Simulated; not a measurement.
## Molecular dynamics of SiW8C8F2

input.yaml

```yaml
accuracy: low
crystal:
  lattice:
    - [5.6815, 0.0, 0.0]
    - [-2.84075, 4.920323, 0.0]
    - [0.0, 0.0, 19.183965]
  atoms:
    - { symbol: W, position: [0.0, 0.0, 0.0521269] }
    - { symbol: C, position: [0.3333333, 0.1666667, 0.1248259] }
    - { symbol: W, position: [0.0, 0.0, 0.1975249] }
    - { symbol: C, position: [0.3333333, 0.1666667, 0.2702239] }
    - { symbol: W, position: [0.0, 0.5, 0.0521269] }
    - { symbol: C, position: [0.3333333, 0.6666667, 0.1248259] }
    - { symbol: W, position: [0.0, 0.5, 0.1975249] }
    - { symbol: C, position: [0.3333333, 0.6666667, 0.2702239] }
    - { symbol: W, position: [0.5, 0.0, 0.0521269] }
    - { symbol: C, position: [0.8333333, 0.1666667, 0.1248259] }
    - { symbol: W, position: [0.5, 0.0, 0.1975249] }
    - { symbol: C, position: [0.8333333, 0.1666667, 0.2702239] }
    - { symbol: W, position: [0.5, 0.5, 0.0521269] }
    - { symbol: C, position: [0.8333333, 0.6666667, 0.1248259] }
    - { symbol: W, position: [0.5, 0.5, 0.1975249] }
    - { symbol: C, position: [0.8333333, 0.6666667, 0.2702239] }
    - { symbol: Si, position: [0.5746407, 0.1599069, 0.4535527] }
    - { symbol: F, position: [0.3343928, 0.1224572, 0.5032817] }
    - { symbol: F, position: [0.8148885, 0.1973567, 0.5032817] }
basis:
  ecutwfc: 420.0
kpoints:
  mp_grid: { grid: [2, 2, 1] }
hamiltonian:
  xc: lda
  pseudopotentials: { kind: paw, paw: { folder: soft_1 } }
scf:
  occupations: { method: fermi_dirac, width: 0.05 }
  lower_state_search: "off"
md:
  timestep: 1.5
  n_steps: 490
  ensemble: nve
  initial_velocities: zero
  seed: 455898
  initial_site_velocities:
    - { site: 16, velocity: [0.001848, 0.0, -0.005078] }
    - { site: 17, velocity: [0.001848, 0.0, -0.005078] }
    - { site: 18, velocity: [0.001848, 0.0, -0.005078] }
  constraints: [{ sites: [0, 4, 8, 12] }]
```

Command:

```bash
$ dft run input.yaml --threads 2 --pin off --max-ram 5120MiB --backend cpu --events-out ev --progress --plain --runs-dir out
```

It starts from an unrelaxed structure (largest force component 5.71 eV/Å).

Output, in part (step lines):

```
md step     0: t =     0.00 fs  T =    51.6 K  F+E_penalty+E_count = -85167.56591754 eV  E_kin = 0.099998 eV  conserved = -85167.46591959 eV  (20 SCF iters)
md step     1: t =     1.50 fs  T =    98.6 K  F+E_penalty+E_count = -85167.65712518 eV  E_kin = 0.191103 eV  conserved = -85167.46602224 eV  (9 SCF iters)
md step     2: t =     3.00 fs  T =   235.4 K  F+E_penalty+E_count = -85167.92341212 eV  E_kin = 0.456464 eV  conserved = -85167.46694789 eV  (10 SCF iters)
md step     3: t =     4.50 fs  T =   453.6 K  F+E_penalty+E_count = -85168.34937923 eV  E_kin = 0.879444 eV  conserved = -85167.46993514 eV  (10 SCF iters)
md step     4: t =     6.00 fs  T =   731.3 K  F+E_penalty+E_count = -85168.89205097 eV  E_kin = 1.417823 eV  conserved = -85167.47422792 eV  (11 SCF iters)
md step     5: t =     7.50 fs  T =  1034.8 K  F+E_penalty+E_count = -85169.48584022 eV  E_kin = 2.006386 eV  conserved = -85167.47945428 eV  (9 SCF iters)
md step     6: t =     9.00 fs  T =  1323.1 K  F+E_penalty+E_count = -85170.05061516 eV  E_kin = 2.565297 eV  conserved = -85167.48531802 eV  (6 SCF iters)
md step     7: t =    10.50 fs  T =  1551.1 K  F+E_penalty+E_count = -85170.49836072 eV  E_kin = 3.007413 eV  conserved = -85167.49094803 eV  (6 SCF iters)
[... lines left out ...]
md step   490: t =   735.00 fs  T =  2978.9 K  F+E_penalty+E_count = -85173.25648719 eV  E_kin = 5.775741 eV  conserved = -85167.48074582 eV  (9 SCF iters)
```

The steps, from the saved trajectory:

```json
{"time (fs)": "0.0", "T (K)": "52", "potential energy less start (eV)": "0.000", "conserved less start (meV/atom)": "0.00"}
{"time (fs)": "24.0", "T (K)": "120", "potential energy less start (eV)": "-0.128", "conserved less start (meV/atom)": "0.27"}
{"time (fs)": "48.0", "T (K)": "200", "potential energy less start (eV)": "-0.290", "conserved less start (meV/atom)": "-0.05"}
{"time (fs)": "72.0", "T (K)": "412", "potential energy less start (eV)": "-0.699", "conserved less start (meV/atom)": "-0.03"}
{"time (fs)": "96.0", "T (K)": "535", "potential energy less start (eV)": "-0.943", "conserved less start (meV/atom)": "-0.25"}
{"time (fs)": "120.0", "T (K)": "967", "potential energy less start (eV)": "-1.787", "conserved less start (meV/atom)": "-0.63"}
{"time (fs)": "144.0", "T (K)": "1313", "potential energy less start (eV)": "-2.459", "conserved less start (meV/atom)": "-0.68"}
{"time (fs)": "168.0", "T (K)": "2429", "potential energy less start (eV)": "-4.633", "conserved less start (meV/atom)": "-1.25"}
{"time (fs)": "192.0", "T (K)": "2435", "potential energy less start (eV)": "-4.638", "conserved less start (meV/atom)": "-0.87"}
{"time (fs)": "216.0", "T (K)": "2507", "potential energy less start (eV)": "-4.780", "conserved less start (meV/atom)": "-1.04"}
{"time (fs)": "240.0", "T (K)": "2223", "potential energy less start (eV)": "-4.230", "conserved less start (meV/atom)": "-1.10"}
{"time (fs)": "264.0", "T (K)": "2826", "potential energy less start (eV)": "-5.406", "conserved less start (meV/atom)": "-1.37"}
{"time (fs)": "288.0", "T (K)": "1956", "potential energy less start (eV)": "-3.707", "conserved less start (meV/atom)": "-0.82"}
{"time (fs)": "312.0", "T (K)": "1984", "potential energy less start (eV)": "-3.764", "conserved less start (meV/atom)": "-0.94"}
{"time (fs)": "336.0", "T (K)": "2491", "potential energy less start (eV)": "-4.741", "conserved less start (meV/atom)": "-0.61"}
{"time (fs)": "360.0", "T (K)": "1902", "potential energy less start (eV)": "-3.602", "conserved less start (meV/atom)": "-0.72"}
{"time (fs)": "384.0", "T (K)": "1986", "potential energy less start (eV)": "-3.760", "conserved less start (meV/atom)": "-0.47"}
{"time (fs)": "408.0", "T (K)": "1326", "potential energy less start (eV)": "-2.480", "conserved less start (meV/atom)": "-0.45"}
{"time (fs)": "432.0", "T (K)": "1666", "potential energy less start (eV)": "-3.146", "conserved less start (meV/atom)": "-0.83"}
{"time (fs)": "456.0", "T (K)": "1450", "potential energy less start (eV)": "-2.717", "conserved less start (meV/atom)": "-0.34"}
{"time (fs)": "480.0", "T (K)": "2050", "potential energy less start (eV)": "-3.888", "conserved less start (meV/atom)": "-0.71"}
{"time (fs)": "504.0", "T (K)": "1773", "potential energy less start (eV)": "-3.348", "conserved less start (meV/atom)": "-0.58"}
{"time (fs)": "528.0", "T (K)": "1872", "potential energy less start (eV)": "-3.538", "conserved less start (meV/atom)": "-0.45"}
{"time (fs)": "552.0", "T (K)": "2259", "potential energy less start (eV)": "-4.293", "conserved less start (meV/atom)": "-0.72"}
{"time (fs)": "576.0", "T (K)": "1637", "potential energy less start (eV)": "-3.084", "conserved less start (meV/atom)": "-0.51"}
{"time (fs)": "600.0", "T (K)": "1980", "potential energy less start (eV)": "-3.762", "conserved less start (meV/atom)": "-1.20"}
{"time (fs)": "624.0", "T (K)": "1814", "potential energy less start (eV)": "-3.428", "conserved less start (meV/atom)": "-0.55"}
{"time (fs)": "648.0", "T (K)": "2165", "potential energy less start (eV)": "-4.159", "conserved less start (meV/atom)": "-3.23"}
{"time (fs)": "672.0", "T (K)": "2107", "potential energy less start (eV)": "-4.000", "conserved less start (meV/atom)": "-0.75"}
{"time (fs)": "696.0", "T (K)": "2150", "potential energy less start (eV)": "-4.087", "conserved less start (meV/atom)": "-0.93"}
{"time (fs)": "720.0", "T (K)": "2638", "potential energy less start (eV)": "-5.032", "conserved less start (meV/atom)": "-0.89"}
```

All steps were run. The conserved energy stayed within 3.2 meV per atom of its start (net change -0.78 meV per atom), so there is no drift, though single steps change it by up to 71 meV in the whole system, a sign of fast motions only just resolved. A run of 0.73 ps of so small a system gives no equilibrium averages. Limits of this set-up: coarse k mesh, thin slab, slab without dipole correction, PAW files made for another functional, low accuracy level.

Mean squared displacements from the first frame to the last: W 0.01 Å², C 0.46 Å², Si 8.41 Å², F 9.30 Å².

Last frame:

```xyz
19
Lattice="5.6815 0.0000 0.0000 -2.8407 4.9203 0.0000 0.0000 0.0000 19.1840" Properties=species:S:1:pos:R:3
W 0.000 0.000 1.000
C 1.276 0.866 2.244
W -0.115 0.039 3.834
C 1.528 0.824 5.280
W -1.420 2.460 1.000
C 0.178 3.252 2.367
W -1.518 2.349 3.739
C -0.380 3.076 5.250
W 2.841 0.000 1.000
C 4.099 0.866 2.357
W 2.817 -0.061 3.721
C 4.144 0.435 5.152
W 1.420 2.460 1.000
C 2.656 3.201 2.415
W 1.340 2.446 3.896
C 4.367 4.144 5.459
Si 4.171 1.708 6.311
F 3.129 2.793 7.076
F 4.577 0.888 7.558
```

Run time: 48 min on 2 threads of Arm Neoverse V1, on a shared host, peak memory 1.1 GiB.
